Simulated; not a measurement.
A first try at vertical and adiabatic energies of changing the electron count of H4SSeSi, SMILES S[SiH2][SeH], using the program, Python API.

The cells in order, each with its output:

In [1]:
```python
import itertools

import dft
from ase.data import atomic_numbers, covalent_radii
import numpy as np

BASIS_SET = 'def2-SVP'
FUNCTIONAL = 'pbe0'
CHARGE = 1

GEOMETRY = '''
S    -2.05110    0.06550   -0.44970
Si   -0.11000    0.35620    0.29360
Se    1.04130   -1.56360   -0.04190
H    -1.55410   -0.13660   -1.76570
H     0.55590    1.45600   -0.43550
H    -0.16100    0.68100    1.73030
H     2.34030   -0.92650    0.62310
'''
```

In [2]:
```python
molecule = dft.Crystal.molecule()
for line in GEOMETRY.strip().splitlines():
    symbol, *xyz = line.split()
    molecule = molecule.atom(symbol, [float(v) for v in xyz])
```

In [3]:
```python
calc = molecule.calculation()
calc = calc.basis(gaussian=BASIS_SET)
calc = calc.functional(FUNCTIONAL)
symbols = [site.symbol for site in molecule.cartesian_sites]
start = np.array([site.position_ang for site in molecule.cartesian_sites], dtype=float)
data = calc.relax(force_tolerance=0.01, max_steps=30).run(cores=2, threads=1, pin='off').report
end = np.array(data['positions_ang'])
```
```text
Traceback (most recent call last):
  File "<cell 3>", line 6, in <module>
    data = calc.relax(force_tolerance=0.01, max_steps=30).run(cores=2, threads=1, pin='off').report
           ~~~~~~~~~~~~~~~~~~~~~~~~~~~~~~~~~~~~~~~~~~~~~~~~~~^^^^^^^^^^^^^^^^^^^^^^^^^^^^^^^
TypeError: Calculation.run() got an unexpected keyword argument 'cores'
```

Find the fault and give the corrected session.

The fault: run() has no such keyword. The change:

```diff
--- before
+++ after
@@
 start = np.array([site.position_ang for site in molecule.cartesian_sites], dtype=float)
-data = calc.relax(force_tolerance=0.01, max_steps=30).run(cores=2, threads=1, pin='off').report
+data = calc.relax(force_tolerance=0.01).run(threads=1, pin='off').report
 end = np.array(data['positions_ang'])
```

Run as a notebook:

(earlier cells as before)

**Cell 3**
```python
calc = molecule.calculation()
calc = calc.basis(gaussian=BASIS_SET)
calc = calc.functional(FUNCTIONAL)
symbols = [site.symbol for site in molecule.cartesian_sites]
start = np.array([site.position_ang for site in molecule.cartesian_sites], dtype=float)
data = calc.relax(force_tolerance=0.01).run(threads=1, pin='off').report
end = np.array(data['positions_ang'])
```

**Cell 4**
```python
minimum = dft.Crystal.molecule()
for symbol, place in zip(symbols, end):
    minimum = minimum.atom(symbol, place.tolist())
ion = (
    minimum.calculation()
    .basis(gaussian=BASIS_SET)
    .functional(FUNCTIONAL)
    .charge(CHARGE)
    .spin('collinear', total=1)
)
vertical = ion.run(threads=1, pin='off').report
settled = ion.relax(force_tolerance=0.01, max_steps=80).run(threads=1, pin='off').report
print(f'vertical ionisation energy   {vertical["free_energy_ev"] - data["free_energy_ev"]:.3f} eV')
print(f'adiabatic, no zero point     {settled["free_energy_ev"] - data["free_energy_ev"]:.3f} eV')
print(f'relaxation energy of the ion {vertical["free_energy_ev"] - settled["free_energy_ev"]:.3f} eV')
ionised = np.array(settled['positions_ang'])
# pairs closer than 1.2 times the sum of covalent radii, before or after
radius = [covalent_radii[atomic_numbers[s]] for s in symbols]
span = lambda where, i, j: np.linalg.norm(where[i] - where[j])
bonded = [(i, j) for i, j in itertools.combinations(range(len(symbols)), 2) if min(span(end, i, j), span(ionised, i, j)) < 1.2 * (radius[i] + radius[j])]
print('pair        before    after (A)')
for i, j in bonded:
    print(f'{symbols[i]}{i}-{symbols[j]}{j}'.ljust(10), f'{span(end, i, j):8.4f} {span(ionised, i, j):8.4f}')
for first, second in list(itertools.combinations(bonded, 2)):
    shared = set(first) & set(second)
    if shared and symbols[(j := shared.pop())] != 'H':
        i, k = sorted((set(first) | set(second)) - {j})
        u, v = ionised[i] - ionised[j], ionised[k] - ionised[j]
        angle = np.degrees(np.arccos(np.clip(u @ v / np.linalg.norm(u) / np.linalg.norm(v), -1, 1)))
        print(f'final angle {symbols[i]}{i}-{symbols[j]}{j}-{symbols[k]}{k}: {angle:.2f} deg')
```
Output:
```text
vertical ionisation energy   9.197 eV
adiabatic, no zero point     8.750 eV
relaxation energy of the ion 0.447 eV
pair        before    after (A)
S0-Si1       2.1409   2.1727
S0-H3        1.3519   1.3580
Si1-Se2      2.2890   2.3317
Si1-H4       1.4923   1.4793
Si1-H5       1.4897   1.4775
Se2-H6       1.4725   1.4788
final angle Si1-S0-H3: 95.57 deg
final angle S0-Si1-Se2: 87.38 deg
final angle S0-Si1-H4: 114.40 deg
final angle S0-Si1-H5: 109.29 deg
final angle Se2-Si1-H4: 113.04 deg
final angle Se2-Si1-H5: 108.17 deg
final angle Si1-Se2-H6: 93.24 deg
final angle H4-Si1-H5: 119.81 deg
```

The energies are electronic: no zero-point or thermal terms, and the basis set is short of its limit. The product may relax into another structure. Each relaxation finds its nearest minimum, which needn't be the lowest. Finished in 2.2 min on 1 thread of Arm Neoverse V2, with other jobs on the host, peak memory 0.34 GiB.
